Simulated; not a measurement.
# H6N2SeSi: atomisation energy in Python

How much energy holds H6N2SeSi together? A script is to give an atomisation energy; the system is H6N2SeSi.

Program: an electronic-structure code, driven from Python. Level of theory: r2SCAN0/def2-TZVP. These are calculated values, not measurements.

**1. The system**

Bond lengths: N1–Si2 1.722 Å, Si2–N3 1.787 Å, Si2–Se4 2.330 Å, N1–H5 1.075 Å, N1–H6 1.097 Å, Si2–H7 1.491 Å, N3–H8 1.104 Å, N3–H9 1.074 Å, Se4–H10 1.534 Å. Angles: N1–Si2–N3 108.1°, N1–Si2–Se4 111.0°, N1–Si2–H7 110.3°, N3–Si2–Se4 109.9°, N3–Si2–H7 110.4°, Se4–Si2–H7 107.1°, Si2–N1–H5 109.9°, Si2–N1–H6 109.5°, H5–N1–H6 103.2°, Si2–N3–H8 103.4°, Si2–N3–H9 105.7°, H8–N3–H9 105.0°, Si2–Se4–H10 88.3°.

The script holds or builds the structure itself.

**2. The script**

File tae.py:

```python
"""Energy to split H6N2SeSi into its atoms."""

from collections import Counter

import dft as az


def energy_of(molecule, charge=0, unpaired=0):
    calc = (
        molecule.calculation()
        .basis(gaussian="def2-TZVP")
        .functional("r2scan0")
        .accuracy("high")
    )
    if charge:
        calc = calc.charge(charge)
    if unpaired:
        calc = calc.spin("collinear", total=unpaired)
    return calc.run().report["free_energy_ev"]

GEOMETRY = """
N    -1.31240    0.77790   -0.00580
Si    0.20320   -0.00790    0.22050
N    -0.10880   -1.74620    0.49550
Se    1.57340    0.26810   -1.64310
H    -1.78220    0.41550   -0.90210
H    -1.14480    1.83980   -0.22340
H     0.92330    0.58070    1.38550
H     0.89640   -2.16020    0.68750
H    -0.61800   -1.80410    1.43880
H     1.45300    1.78530   -1.45040
"""

molecule = az.Crystal.molecule()
for line in GEOMETRY.strip().splitlines():
    symbol, *xyz = line.split()
    molecule = molecule.atom(symbol, [float(v) for v in xyz])

# Hund ground states
unpaired = {"N": 3, "Si": 2, "Se": 2, "H": 1}
counts = Counter(site.symbol for site in molecule.cartesian_sites)
atom_energy = {s: energy_of(az.Crystal.molecule().atom(s, (0, 0, 0)), 0, unpaired[s]) for s in counts}
whole = energy_of(molecule, 0, 0)
for s, e in atom_energy.items():
    print(f"{s:2s} x{counts[s]}  {e:14.5f} eV")
print(f"H6N2SeSi: {whole:.5f} eV")
split = sum(counts[s] * e for s, e in atom_energy.items()) - whole
print(f"atomisation energy (no zero-point term): {23.060548 * split:.1f} kcal/mol, {split / sum(counts.values()):.3f} eV an atom")
```

**3. Launch**

The run is started by

```sh
python tae.py
```

What it wrote:

```text
N  x2     -1485.23678 eV
Si x1     -7873.33436 eV
Se x1    -65347.38688 eV
H  x6       -13.60215 eV
H6N2SeSi: -76305.08932 eV
atomisation energy (no zero-point term): 744.4 kcal/mol, 3.228 eV an atom
```

It took 35 s on 1 thread of Intel Xeon Platinum 8488C (Sapphire Rapids), shared host; peak memory 1.1 GiB.

Lines on the test bed's own set-up are left out of the output.

**4. The runs side by side**

One row for each of the 5 runs:

```
run    system  unpaired or total moment  energy (eV)  <S²>  SCF cycles  CPU time (s)
  1         N                         3   -1485.2368  3.75          17          0.65
  2        Si                         2   -7873.3344  2.01          18           1.4
  3        Se                         2  -65347.3869  2.01          20           3.1
  4         H                         1     -13.6022  0.75          12          0.22
  5  H6N2SeSi                   not set  -76305.0893  0.00          25            29
```

Totals carry meaning only in balanced differences at one level of theory.

**5. Summary of results**

| quantity | value |
| --- | --- |
| atomisation energy, no zero point | 744.4 kcal/mol |
| runs compared | 5 |

In words: Zero-point motion and spin-orbit terms of the atoms are left out, and both would lower it. 744.4 kcal/mol from the electronic energies, without the zero-point term. Caveats:
- The geometry is a force-field or estimated start, not a minimum of this method, and the basis set is short of its limit. All parts are taken at fixed geometry, without zero-point energy.
- The spin-orbit lowering of heavy atoms is left out.
